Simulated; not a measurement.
# Si3Ge2C5: a trial structure relaxed, part 2 of 3

The task: take a trial cell of Si3Ge2C5 to zero force and stress.

DFT PBE, scalar-relativistic, plane waves, PAW. Earlier steps stand in the parts before.

## (3) A loose first relaxation

input.yaml reads:

```yaml
crystal:
  lattice:
    - [3.47176299, 0.0, 0.0]
    - [-1.73588149, 3.00663494, 0.0]
    - [0.0, 0.0, 14.20031097]
  atoms:
    - { symbol: Si, position: [0.0, 0.0, 0.3997325] }
    - { symbol: Si, position: [0.0, 0.0, 0.80007768] }
    - { symbol: Si, position: [0.66666667, 0.33333333, 0.19990902] }
    - { symbol: Ge, position: [0.33333333, 0.66666667, 8.288e-05] }
    - { symbol: Ge, position: [0.33333333, 0.66666667, 0.59978169] }
    - { symbol: C, position: [0.0, 0.0, 0.95044398] }
    - { symbol: C, position: [0.66666667, 0.33333333, 0.35002157] }
    - { symbol: C, position: [0.33333333, 0.66666667, 0.1501115] }
    - { symbol: C, position: [0.0, 0.0, 0.54972738] }
    - { symbol: C, position: [0.33333333, 0.66666667, 0.75011176] }
basis:
  ecutwfc: 420
kpoints:
  mp_grid: { grid: [6, 6, 2] }
hamiltonian:
  xc: pbe
scf:
  occupations: { method: gaussian, width: 0.1 }
  lower_state_search: "off"
output:
  forces: true
  stress: true
  eigenvalues: true
relax:
  adjacent_minimum: "off"
  f_tol: 0.04
  max_steps: 70
  cell: { stress_tol: 0.4 }
```

Command:

```
> dft run input.yaml --threads 1 --pin off --max-ram 2560MiB --backend cpu --events-out ev --progress --plain --runs-dir out
```

Output:

```text
Warning: RAYON_NUM_THREADS=1 ignored (pool sized by the plan → 1); use --threads N
Engine: dft, x86_64-unknown-linux-gnu
Pseudopotentials: kind: paw
Pseudopotential: Si, paw, valence charge 4, recommended cutoff 420 eV (normal), Si.paw
Pseudopotential: Ge, paw, valence charge 14, recommended cutoff 420 eV (normal), Ge.paw
Pseudopotential: C, paw, valence charge 4, recommended cutoff 420 eV (normal), C.paw
Functional definition: PBE
  parameter kappa = 0.804
  parameter beta = 0.06672455060314922
  exchange = pbe_x(kappa = kappa, mu = beta*pi^2/3)
  correlation = pbe_c(beta = beta)
Crystal: 10 atoms, lattice volume = 148.227 Å³
Basis set: ecut = 420 eV, 2897 PW (Γ), exchange–correlation on 48×48×192 points (8 copies of the dense FFT grid, shifted against one another)
Bands: 40, of which v1, the nominal top of the filled ones, is band 30 counted from 1 (29 counted from 0)
Symmetry: 6 space group operations
Space group: P3m1 (ITA 156), of the structure as read, at distance tolerance 5.3e-5 Å
k-points: 14 of 72 (time reversal used)
Non-local potential: Si, projectors of the file, l = 0: 2, l = 1: 2, l = 2: 2
Non-local potential: Ge, projectors of the file, l = 0: 2, l = 1: 2, l = 2: 3, l = 3: 1
Non-local potential: C, projectors of the file, l = 0: 2, l = 1: 2, l = 2: 1
PAW form: soft (Blöchl's): semilocal exchange-correlation on the pseudo side does not see the compensation charge
PAW one-centre angular grid: Si, 110 points (default); XC on 64 Gauss nodes
PAW one-centre angular grid: Ge, 590 points (default); XC on 64 Gauss nodes
PAW one-centre angular grid: C, 110 points (default); XC on 64 Gauss nodes
Initial density: superposition of atomic densities (neutral atoms: chi_scale 0, normalization atom), corrected by the library's trained network
Initial wavefunctions: pseudopotential atomic-orbital guess
Functional: x = pbe(κ = 0.804, μ = 0.2195149727645171), c = pbe(β = 0.06672455060314922)
SCF iter   1: F=—  HF=-11746.778904 eV  |F-HF|=—  |Δ(HF+E_count)|=         —  Δρ=3.67e-3  dr2=3.51e-2  ethr=1.77e-3  ⟨swp⟩=5.9  Hψ=2435  notcnv=0  defer=1
preconditioner: auto → Resta (q_TF=auto, 2.347 Å⁻¹)  ε∞=5.1  [insulator: Δε(μ)=1.637 eV  Ē_g=9.525 eV  σ=0.100 eV  W_gap=1.00  n_scr=40 (ndim 8)  ℏωp=19.3 eV  f_vac=0.000  D(μ)=0.00/eV (n_scr^D=0)  ε∞_Penn≈5.1]
SCF iter   2: F=—  HF=-11746.772962 eV  |F-HF|=—  |Δ(HF+E_count)|=   5.94e-3  Δρ=1.45e-3  dr2=3.94e-3  ethr=5.85e-5  ⟨swp⟩=2.6  Hψ=1033  notcnv=0  defer=1
SCF iter   3: F=—  HF=-11746.772727 eV  |F-HF|=—  |Δ(HF+E_count)|=   2.35e-4  Δρ=7.21e-4  dr2=1.06e-3  ethr=6.56e-6  ⟨swp⟩=2.0  Hψ=646  notcnv=0  defer=1
SCF iter   4: F=—  HF=-11746.772820 eV  |F-HF|=—  |Δ(HF+E_count)|=   9.33e-5  Δρ=2.19e-4  dr2=1.02e-4  ethr=1.76e-6  ⟨swp⟩=3.0  Hψ=1002  notcnv=0  defer=1
SCF iter   5: F=—  HF=-11746.772846 eV  |F-HF|=—  |Δ(HF+E_count)|=   2.57e-5  Δρ=9.08e-5  dr2=1.31e-5  ethr=1.71e-7  ⟨swp⟩=2.0  Hψ=904  notcnv=0  defer=1
SCF iter   6: F=—  HF=-11746.772760 eV  |F-HF|=—  |Δ(HF+E_count)|=   8.60e-5  Δρ=3.43e-5  dr2=1.91e-6  ethr=2.19e-8  ⟨swp⟩=2.3  Hψ=826  notcnv=0  defer=1
SCF iter   7: F=—  HF=-11746.772760 eV  |F-HF|=—  |Δ(HF+E_count)|=   8.21e-7  Δρ=1.06e-5  dr2=1.76e-7  ethr=3.18e-9  ⟨swp⟩=2.0  Hψ=772  notcnv=0  defer=1
SCF iter   8: F=-11746.772761 eV  HF=-11746.772761 eV  |F-HF|=7.39e-9  |Δ(HF+E_count)|=   1.98e-7  Δρ=2.00e-6  dr2=6.43e-9  ethr=1.67e-10  ⟨swp⟩=9.6  Hψ=2342  notcnv=0
SCF 1 converged in 8 iterations: F = -11746.772761 eV  dr2 = 6.43e-9
relax step   1: F+E_penalty+E_count = -11746.77276058 eV  Δ(F+E_penalty+E_count) = +0.000e0 eV  max|allowed force component| = 8.855e-1 eV/Å  Δτ_max = 0.0000 Å  P = -30.144 GPa  Ω = 148.227 Å³  (8 SCF iters, dr2 threshold 1.00e-7 eV, accepted)
Crystal: 10 atoms, lattice volume = 127.611 Å³
Basis set: ecut = 420 eV, 2541 PW (Γ), exchange–correlation on 48×48×192 points (8 copies of the dense FFT grid, shifted against one another)
Initial density: handed on by an earlier stage of this run
Initial wavefunctions: those handed on with the density
iter 1 solved again at ethr=1.97e-3 eV; its pass at ethr=3.10e-3 eV (dr2=1.18e0 eV) is discarded
SCF iter   1: F=—  HF=-11750.559338 eV  |F-HF|=—  |Δ(HF+E_count)|=         —  Δρ=2.64e-2  dr2=1.20e0  ethr=1.97e-3  ⟨swp⟩=1.0  Hψ=2898  notcnv=0
preconditioner: auto → Resta (q_TF=auto, 2.406 Å⁻¹)  ε∞=3.3  [insulator: Δε(μ)=2.014 eV  Ē_g=16.680 eV  σ=0.100 eV  W_gap=1.00  n_scr=40 (ndim 8)  ℏωp=25.5 eV  f_vac=0.000  D(μ)=0.00/eV (n_scr^D=0)  ε∞_Penn≈3.3]
SCF iter   2: F=—  HF=-11750.265598 eV  |F-HF|=—  |Δ(HF+E_count)|=   2.94e-1  Δρ=9.49e-3  dr2=1.62e-1  ethr=1.97e-3  ⟨swp⟩=2.4  Hψ=884  notcnv=0
SCF iter   3: F=—  HF=-11750.225675 eV  |F-HF|=—  |Δ(HF+E_count)|=   3.99e-2  Δρ=2.08e-3  dr2=6.09e-3  ethr=2.71e-4  ⟨swp⟩=2.0  Hψ=906  notcnv=0
SCF iter   4: F=—  HF=-11750.227163 eV  |F-HF|=—  |Δ(HF+E_count)|=   1.49e-3  Δρ=4.27e-4  dr2=2.09e-4  ethr=1.01e-5  ⟨swp⟩=2.9  Hψ=1097  notcnv=0
SCF iter   5: F=—  HF=-11750.227091 eV  |F-HF|=—  |Δ(HF+E_count)|=   7.25e-5  Δρ=1.97e-4  dr2=3.35e-5  ethr=3.49e-7  ⟨swp⟩=2.0  Hψ=970  notcnv=0
SCF iter   6: F=—  HF=-11750.227136 eV  |F-HF|=—  |Δ(HF+E_count)|=   4.53e-5  Δρ=4.82e-5  dr2=2.88e-6  ethr=5.58e-8  ⟨swp⟩=2.0  Hψ=960  notcnv=0
SCF iter   7: F=-11750.227139 eV  HF=-11750.227139 eV  |F-HF|=1.36e-7  |Δ(HF+E_count)|=   2.94e-6  Δρ=1.13e-5  dr2=1.29e-7  ethr=1.67e-9  ⟨swp⟩=8.1  Hψ=2397  notcnv=0
SCF 2 converged in 7 iterations: F = -11750.227139 eV  dr2 = 1.29e-7
relax step   2: F+E_penalty+E_count = -11750.22713903 eV  Δ(F+E_penalty+E_count) = -3.454e0 eV  max|allowed force component| = 5.695e-1 eV/Å  Δτ_max = 0.0431 Å  P = -19.668 GPa  Ω = 127.611 Å³  energy of the carried Pulay correction = +2.335e-2 eV  (7 SCF iters, dr2 threshold 1.00e-6 eV, accepted)
Crystal: 10 atoms, lattice volume = 109.085 Å³
Basis set: ecut = 420 eV, 2119 PW (Γ), exchange–correlation on 48×48×192 points (8 copies of the dense FFT grid, shifted against one another)
iter 1 solved again at ethr=2.72e-3 eV; its pass at ethr=3.10e-3 eV (dr2=1.63e0 eV) is discarded
SCF iter   1: F=—  HF=-11751.808717 eV  |F-HF|=—  |Δ(HF+E_count)|=         —  Δρ=3.43e-2  dr2=1.65e0  ethr=2.72e-3  ⟨swp⟩=1.1  Hψ=2910  notcnv=0
preconditioner: auto → Resta (q_TF=auto, 2.470 Å⁻¹)  ε∞=3.4  [insulator: Δε(μ)=2.021 eV  Ē_g=17.682 eV  σ=0.100 eV  W_gap=1.00  n_scr=28 (ndim 8)  ℏωp=27.5 eV  f_vac=0.000  D(μ)=0.00/eV (n_scr^D=0)  ε∞_Penn≈3.4]
SCF iter   2: F=—  HF=-11751.381264 eV  |F-HF|=—  |Δ(HF+E_count)|=   4.27e-1  Δρ=1.27e-2  dr2=2.38e-1  ethr=2.72e-3  ⟨swp⟩=2.3  Hψ=865  notcnv=0
SCF iter   3: F=—  HF=-11751.313288 eV  |F-HF|=—  |Δ(HF+E_count)|=   6.80e-2  Δρ=2.57e-3  dr2=8.15e-3  ethr=3.96e-4  ⟨swp⟩=2.4  Hψ=915  notcnv=0  defer=7
SCF iter   4: F=—  HF=-11751.314611 eV  |F-HF|=—  |Δ(HF+E_count)|=   1.32e-3  Δρ=8.00e-4  dr2=5.30e-4  ethr=1.36e-5  ⟨swp⟩=2.0  Hψ=1011  notcnv=0  defer=8
SCF iter   5: F=—  HF=-11751.314174 eV  |F-HF|=—  |Δ(HF+E_count)|=   4.37e-4  Δρ=2.66e-4  dr2=5.51e-5  ethr=8.83e-7  ⟨swp⟩=2.0  Hψ=949  notcnv=0  defer=8
SCF iter   6: F=—  HF=-11751.314207 eV  |F-HF|=—  |Δ(HF+E_count)|=   3.30e-5  Δρ=6.92e-5  dr2=4.10e-6  ethr=9.18e-8  ⟨swp⟩=2.0  Hψ=951  notcnv=0  defer=8
SCF iter   7: F=-11751.314212 eV  HF=-11751.314212 eV  |F-HF|=7.77e-8  |Δ(HF+E_count)|=   4.54e-6  Δρ=1.52e-5  dr2=1.93e-7  ethr=1.67e-9  ⟨swp⟩=10.1  Hψ=2483  notcnv=0
SCF 3 converged in 7 iterations: F = -11751.314212 eV  dr2 = 1.93e-7
relax step   3: F+E_penalty+E_count = -11751.31421193 eV  Δ(F+E_penalty+E_count) = -1.087e0 eV  max|allowed force component| = 7.386e-1 eV/Å  Δτ_max = 0.0472 Å  P = +5.344 GPa  Ω = 109.085 Å³  energy of the carried Pulay correction = +4.754e-2 eV  (7 SCF iters, dr2 threshold 1.00e-6 eV, accepted)
Crystal: 10 atoms, lattice volume = 112.162 Å³
Basis set: ecut = 420 eV, 2167 PW (Γ), exchange–correlation on 48×48×192 points (8 copies of the dense FFT grid, shifted against one another)
iter 1 solved again at ethr=1.41e-4 eV; its pass at ethr=3.10e-3 eV (dr2=8.45e-2 eV) is discarded
SCF iter   1: F=—  HF=-11751.397943 eV  |F-HF|=—  |Δ(HF+E_count)|=         —  Δρ=7.65e-3  dr2=8.56e-2  ethr=1.41e-4  ⟨swp⟩=1.1  Hψ=2872  notcnv=0
preconditioner: auto → Resta (q_TF=auto, 2.458 Å⁻¹)  ε∞=3.4  [insulator: Δε(μ)=1.516 eV  Ē_g=17.515 eV  σ=0.100 eV  W_gap=1.00  n_scr=28 (ndim 8)  ℏωp=27.2 eV  f_vac=0.000  D(μ)=0.00/eV (n_scr^D=0)  ε∞_Penn≈3.4]
SCF iter   2: F=—  HF=-11751.376667 eV  |F-HF|=—  |Δ(HF+E_count)|=   2.13e-2  Δρ=2.94e-3  dr2=1.30e-2  ethr=1.41e-4  ⟨swp⟩=2.1  Hψ=689  notcnv=0
SCF iter   3: F=—  HF=-11751.373122 eV  |F-HF|=—  |Δ(HF+E_count)|=   3.55e-3  Δρ=6.40e-4  dr2=6.42e-4  ethr=2.17e-5  ⟨swp⟩=2.0  Hψ=750  notcnv=0
SCF iter   4: F=—  HF=-11751.373165 eV  |F-HF|=—  |Δ(HF+E_count)|=   4.35e-5  Δρ=2.64e-4  dr2=5.77e-5  ethr=1.07e-6  ⟨swp⟩=2.0  Hψ=980  notcnv=0
SCF iter   5: F=—  HF=-11751.373103 eV  |F-HF|=—  |Δ(HF+E_count)|=   6.17e-5  Δρ=7.06e-5  dr2=4.44e-6  ethr=9.61e-8  ⟨swp⟩=2.0  Hψ=978  notcnv=0
SCF iter   6: F=-11751.373107 eV  HF=-11751.373107 eV  |F-HF|=6.39e-8  |Δ(HF+E_count)|=   3.88e-6  Δρ=1.81e-5  dr2=3.64e-7  ethr=1.67e-9  ⟨swp⟩=8.7  Hψ=2515  notcnv=0
SCF 4 converged in 6 iterations: F = -11751.373107 eV  dr2 = 3.64e-7
relax step   4: F+E_penalty+E_count = -11751.37310737 eV  Δ(F+E_penalty+E_count) = -5.890e-2 eV  max|allowed force component| = 1.953e-1 eV/Å  Δτ_max = 0.0260 Å  P = -0.588 GPa  Ω = 112.162 Å³  energy of the carried Pulay correction = +4.328e-2 eV  (6 SCF iters, dr2 threshold 1.00e-6 eV, accepted)
Crystal: 10 atoms, lattice volume = 111.826 Å³
Basis set: ecut = 420 eV, 2179 PW (Γ), exchange–correlation on 48×48×192 points (8 copies of the dense FFT grid, shifted against one another)
iter 1 solved again at ethr=4.24e-6 eV; its pass at ethr=3.10e-3 eV (dr2=2.55e-3 eV) is discarded
SCF iter   1: F=—  HF=-11751.377242 eV  |F-HF|=—  |Δ(HF+E_count)|=         —  Δρ=1.40e-3  dr2=2.61e-3  ethr=4.24e-6  ⟨swp⟩=2.7  Hψ=2589  notcnv=0
preconditioner: auto → Resta (q_TF=auto, 2.459 Å⁻¹)  ε∞=3.4  [insulator: Δε(μ)=1.597 eV  Ē_g=17.511 eV  σ=0.100 eV  W_gap=1.00  n_scr=28 (ndim 8)  ℏωp=27.2 eV  f_vac=0.000  D(μ)=0.00/eV (n_scr^D=0)  ε∞_Penn≈3.4]
SCF iter   2: F=—  HF=-11751.376666 eV  |F-HF|=—  |Δ(HF+E_count)|=   5.76e-4  Δρ=6.43e-4  dr2=4.88e-4  ethr=4.24e-6  ⟨swp⟩=2.1  Hψ=757  notcnv=0
SCF iter   3: F=—  HF=-11751.376536 eV  |F-HF|=—  |Δ(HF+E_count)|=   1.30e-4  Δρ=1.11e-4  dr2=1.87e-5  ethr=8.13e-7  ⟨swp⟩=2.1  Hψ=750  notcnv=0
iter 4 did not close the SCF: its close was put off for the readings that it lacked (scf_convergence_deferred on its scf_iter line)
SCF iter   4: F=-11751.376535 eV  HF=-11751.376535 eV  |F-HF|=6.96e-7  |Δ(HF+E_count)|=   8.46e-7  Δρ=2.24e-5  dr2=4.75e-7  ethr=3.12e-8  ⟨swp⟩=2.2  Hψ=889  notcnv=0
iter 5 did not close the SCF: its close was put off for the readings that it lacked (scf_convergence_deferred on its scf_iter line)
SCF iter   5: F=-11751.376535 eV  HF=-11751.376535 eV  |F-HF|=6.88e-8  |Δ(HF+E_count)|=   1.83e-7  Δρ=9.63e-6  dr2=6.20e-8  ethr=7.91e-10  ⟨swp⟩=2.0  Hψ=928  notcnv=0
SCF iter   6: F=-11751.376535 eV  HF=-11751.376535 eV  |F-HF|=6.93e-9  |Δ(HF+E_count)|=   1.18e-8  Δρ=2.97e-6  dr2=7.61e-9  ethr=1.03e-10  ⟨swp⟩=4.1  Hψ=1835  notcnv=0
SCF 5 converged in 6 iterations: F = -11751.376535 eV  dr2 = 7.61e-9
relax step   5: F+E_penalty+E_count = -11751.37653520 eV  Δ(F+E_penalty+E_count) = -3.428e-3 eV  max|allowed force component| = 3.324e-2 eV/Å  Δτ_max = 0.0099 Å  P = +0.011 GPa  Ω = 111.826 Å³  energy of the carried Pulay correction = +4.374e-2 eV  (6 SCF iters, dr2 threshold 1.00e-6 eV, accepted)
Basis set: ecut = 420 eV, 2179 PW (Γ), exchange–correlation on 48×48×180 points (8 copies of the dense FFT grid, shifted against one another)
Initial wavefunctions: pseudopotential atomic-orbital guess (no wavefunctions were taken with the density)
iter 1 solved again at ethr=7.29e-7 eV; its pass at ethr=3.10e-3 eV (dr2=4.37e-4 eV) is discarded
SCF iter   1: F=—  HF=-11751.359990 eV  |F-HF|=—  |Δ(HF+E_count)|=         —  Δρ=4.84e-4  dr2=3.77e-5  ethr=7.29e-7  ⟨swp⟩=2.3  Hψ=3654  notcnv=0
preconditioner: auto → Resta (q_TF=auto, 2.459 Å⁻¹)  ε∞=3.4  [insulator: Δε(μ)=1.592 eV  Ē_g=17.514 eV  σ=0.100 eV  W_gap=1.00  n_scr=28 (ndim 8)  ℏωp=27.2 eV  f_vac=0.000  D(μ)=0.00/eV (n_scr^D=0)  ε∞_Penn≈3.4]
SCF iter   2: F=—  HF=-11751.360133 eV  |F-HF|=—  |Δ(HF+E_count)|=   1.43e-4  Δρ=2.63e-4  dr2=1.22e-5  ethr=6.29e-8  ⟨swp⟩=2.0  Hψ=975  notcnv=0
SCF iter   3: F=—  HF=-11751.360167 eV  |F-HF|=—  |Δ(HF+E_count)|=   3.42e-5  Δρ=6.30e-5  dr2=6.06e-7  ethr=2.04e-8  ⟨swp⟩=2.6  Hψ=992  notcnv=0
SCF iter   4: F=—  HF=-11751.360168 eV  |F-HF|=—  |Δ(HF+E_count)|=   1.15e-6  Δρ=6.11e-6  dr2=1.97e-8  ethr=1.01e-9  ⟨swp⟩=2.0  Hψ=980  notcnv=0
iter 5 did not close the SCF: its close was put off for the readings that it lacked (scf_convergence_deferred on its scf_iter line)
SCF iter   5: F=-11751.360168 eV  HF=-11751.360168 eV  |F-HF|=1.49e-9  |Δ(HF+E_count)|=   3.46e-9  Δρ=1.45e-6  dr2=9.35e-10  ethr=3.28e-11  ⟨swp⟩=2.0  Hψ=971  notcnv=0
SCF iter   6: F=-11751.360168 eV  HF=-11751.360168 eV  |F-HF|=1.82e-12  |Δ(HF+E_count)|=   1.84e-9  Δρ=1.88e-7  dr2=2.07e-11  ethr=1.56e-12  ⟨swp⟩=2.1  Hψ=1739  notcnv=0
SCF 6 converged in 6 iterations: F = -11751.360168 eV  dr2 = 2.07e-11
relax step   6: F+E_penalty+E_count = -11751.36016817 eV  Δ(F+E_penalty+E_count) = +1.637e-2 eV  max|allowed force component| = 3.331e-2 eV/Å  Δτ_max = 0.0000 Å  P = -0.186 GPa  Ω = 111.826 Å³  stress off target by 2.37e-1 GPa  SCF on the basis re-selected at this cell (its energy is not comparable with the rows above)  (6 SCF iters)
basis re-selected at this cell: Δ(F+E_penalty+E_count) = +1.637e-2 eV, ΔP = -0.197 GPa vs the last step (what re-selecting the basis moved, of the pressure what is left beyond the Pulay correction that the steps carried, after the strain that the cell walked since its last selection, with what the two solves' SCF thresholds leave and, on support functions, any second-order correction that the steps lacked; it is no measure of the basis error at this ecutwfc). The dense FFT grid was sized anew with the basis: this SCF ran on 24×24×90 points, the steps before it on 24×24×96, so part of this shift can come from that change (see relax.cell in the input reference). This SCF's stress stands 2.37e-1 GPa from its target on what of the cell is left free (relax.cell.stress_tol is 4.00e-1 GPa) and its largest allowed force component is 3.33e-2 eV/Å (relax.f_tol is 4.00e-2 eV/Å): within both
SCF converged after 6 iterations
Free energy (F): -11751.360168 eV
Harris-Foulkes:  -11751.360168 eV  (|F-HF|=1.82e-12)
Internal energy: -11751.360168 eV  (E = F + TS)
E sigma→0 (E₀):  -11751.360168 eV
Fermi energy:    10.983142 eV
--- Per-component energies (eV) ---
  E_band       = -115.489275
  E_kinetic    = 805.125554
  E_local      = -6209.718849  (includes V_loc(G=0)·N_el)
  E_nonlocal   = 1051.019242
  E_hartree    = 2744.400440
  E_xc         = -562.787513
  E_vxc        = -575.598512  (∫ρ·V_xc dr)
  E_paw        = -6079.085451  (= ΣΔE_a)
  E_vpaw       = -675.117882  (= ΣTr[D̂ρ^β])
  E_aug_tail   = 0.000498  (compensation charges beyond the density's cutoff)
  E_ewald      = -3500.314090
  E_smearing   = -0.000000  (= −TS)
  E_closure    = -0.000000  (closes the sum)
  Σ components = -11751.360168   (vs F -11751.360168, Δ=0.00e0)
--- Forces (eV/Å), atoms counted from 1 ---
  atom   1  Si    -0.00000000    -0.00000000    -0.02379716
  atom   2  Si     0.00000000     0.00000000     0.03331467
  atom   3  Si    -0.00000000    -0.00000000    -0.01588519
  atom   4  Ge    -0.00000000    -0.00000000     0.01874198
  atom   5  Ge    -0.00000000    -0.00000000    -0.02196267
  atom   6  C      0.00000000     0.00000000    -0.02194929
  atom   7  C      0.00000000     0.00000000     0.00927100
  atom   8  C      0.00000000     0.00000000     0.00911574
  atom   9  C      0.00000000     0.00000000     0.00917405
  atom  10  C     -0.00000000    -0.00000000     0.00397909
  max |Σ_I F_I| component: 2.20e-6 eV/Å
--- Stress (GPa, compression-positive) ---
       -0.160705      -0.000000      -0.000000
       -0.000000      -0.160705       0.000000
       -0.000000       0.000000      -0.236995
  P = ⅓ Tr σ = -0.1861 GPa (-1.861 kbar)
--- Band table (eV; the first three rows and the last of 14) ---
  k-point 0: bands = ["-13.9102", "-13.8933", "-13.8933", "-13.8168", "-13.8104", "-13.8104", "-13.7968", "-13.7968", "-13.7155", "-13.7155", "-5.3671", "-4.7346", "-4.4809", "-2.6642", "-2.5004", "2.3410", "2.5061", "6.6050", "6.9047", "8.7832", "8.7832", "8.8328", "8.8328", "9.3447", "9.3447", "9.8117", "9.8117", "9.9550", "10.1882", "10.1882", "14.1307", "14.5847", "14.9597", "15.2466", "15.3955", "16.4562", "16.4562", "16.8008", "16.9352", "16.9352"]
  k-point 1: bands = ["-13.9102", "-13.8933", "-13.8933", "-13.8168", "-13.8104", "-13.8104", "-13.7968", "-13.7968", "-13.7155", "-13.7155", "-5.2311", "-5.1236", "-3.8336", "-3.5576", "-1.8826", "1.4090", "4.2727", "4.6294", "8.7235", "8.7235", "8.8542", "8.9367", "8.9491", "8.9491", "9.2354", "9.2354", "9.9297", "9.9297", "10.1226", "10.1226", "14.1486", "14.7724", "14.8712", "15.3700", "15.4831", "16.5017", "16.5017", "16.6381", "16.7950", "16.9043"]
  k-point 2: bands = ["-13.9122", "-13.8859", "-13.8779", "-13.8185", "-13.8172", "-13.8095", "-13.7914", "-13.7819", "-13.7233", "-13.7141", "-4.9007", "-4.2677", "-4.0353", "-2.2417", "-2.0885", "2.6584", "2.8337", "6.2612", "6.4927", "6.8496", "7.0571", "7.7664", "8.0246", "8.3376", "8.3561", "8.4462", "8.7112", "9.4903", "9.6296", "9.7300", "14.3347", "14.7061", "15.0789", "15.4488", "15.9280", "16.2452", "16.5431", "16.9572", "17.1056", "17.2495"]
  k-point 13: bands = ["-13.9079", "-13.8633", "-13.8521", "-13.8206", "-13.8146", "-13.8123", "-13.7698", "-13.7588", "-13.7237", "-13.7175", "-0.9687", "-0.8635", "-0.7928", "-0.7805", "-0.6054", "1.8932", "2.4358", "2.5883", "2.7521", "3.0291", "4.0162", "4.5863", "4.8393", "4.9995", "5.9598", "6.4305", "6.4775", "7.3110", "7.7646", "8.0957", "13.5440", "13.6062", "14.0644", "14.6698", "16.3507", "16.5651", "17.3533", "17.3533", "18.2617", "18.7549"]
--- Relaxed structure (5 steps of the walk, 5 accepted, 1 SCFs on fresh bases) ---
  F+E_penalty+E_count = -11751.36016817 eV   max|allowed force component| = 3.331e-2 eV/Å   (the final SCF, on the basis selected at the relaxed cell)
  cell:  # Å, volume = 111.8263 Å³
    - [3.159040644488346, -2.6267245014411653e-9, -1.149223072032881e-17]
    - [-1.5795203199693626, 2.7358094510278352, 2.2984461440657608e-17]
    - [-4.700587290820209e-17, 8.14165602874719e-17, 12.939069855428597]
  atoms:
    - { symbol: Si, position: [1.4802973709920944e-17, -5.1526272218672654e-17, 0.39785539352880517] }
    - { symbol: Si, position: [1.480297370992095e-17, -5.181027827030324e-17, 0.8000768240824887] }
    - { symbol: Si, position: [0.6666666666666667, 0.3333333333333333, 0.2031872502544005] }
    - { symbol: Ge, position: [0.3333333333333333, 0.6666666666666666, 0.0011024547272088599] }
    - { symbol: Ge, position: [0.3333333333333333, 0.6666666666666666, 0.5979720578019052] }
    - { symbol: C, position: [1.4802973709920947e-17, -5.123429030076342e-17, 0.9466379314094472] }
    - { symbol: C, position: [0.6666666666666667, 0.3333333333333333, 0.350276335813685] }
    - { symbol: C, position: [0.3333333333333333, 0.6666666666666666, 0.15624820084575197] }
    - { symbol: C, position: [1.4802973709920953e-17, -5.086117452781718e-17, 0.5434563885972812] }
    - { symbol: C, position: [0.33333333333333326, 0.6666666666666666, 0.7531871229390263] }
```

Run time: 88 s. Hardware: 1 thread of Intel Xeon at 2.50GHz (Skylake/Cascade Lake), shared host; peak memory 0.42 GiB.

Relaxation path:

| step | energy from step 1 (eV/cell) | largest force component (eV/Å) | pressure (GPa) | volume (Å³) |
| --- | --- | --- | --- | --- |
| 1 | 0.0000 | 0.8855 | -30.14 | 148.23 |
| 2 | -3.4544 | 0.5695 | -19.67 | 127.61 |
| 3 | -4.5415 | 0.7386 | 5.34 | 109.09 |
| 4 | -4.6003 | 0.1953 | -0.59 | 112.16 |
| 5 | -4.6038 | 0.0332 | 0.01 | 111.83 |
| 6 | -4.5874 | 0.0333 | -0.19 | 111.83 |

Step 1 is the start. Step 6 repeats the geometry before it on a plane-wave basis chosen anew for that cell, so its energy need not be comparable with the rows above.

|  | before | after | change |
| --- | --- | --- | --- |
| a (Å) | 3.472 | 3.159 | -9.0 % |
| b (Å) | 3.472 | 3.159 | -9.0 % |
| c (Å) | 14.200 | 12.939 | -8.9 % |
| volume (Å³/atom) | 14.82 | 11.18 | -24.6 % |
| shortest distance (Å) | 2.125 | 1.884 | -11.3 % |
| space group (0.01 Å) | P3m1 | P3m1 | same |

The run keeps the 6 symmetry operations of the start, so it could not have lowered the symmetry.

(Continued in part 3 of 3.)
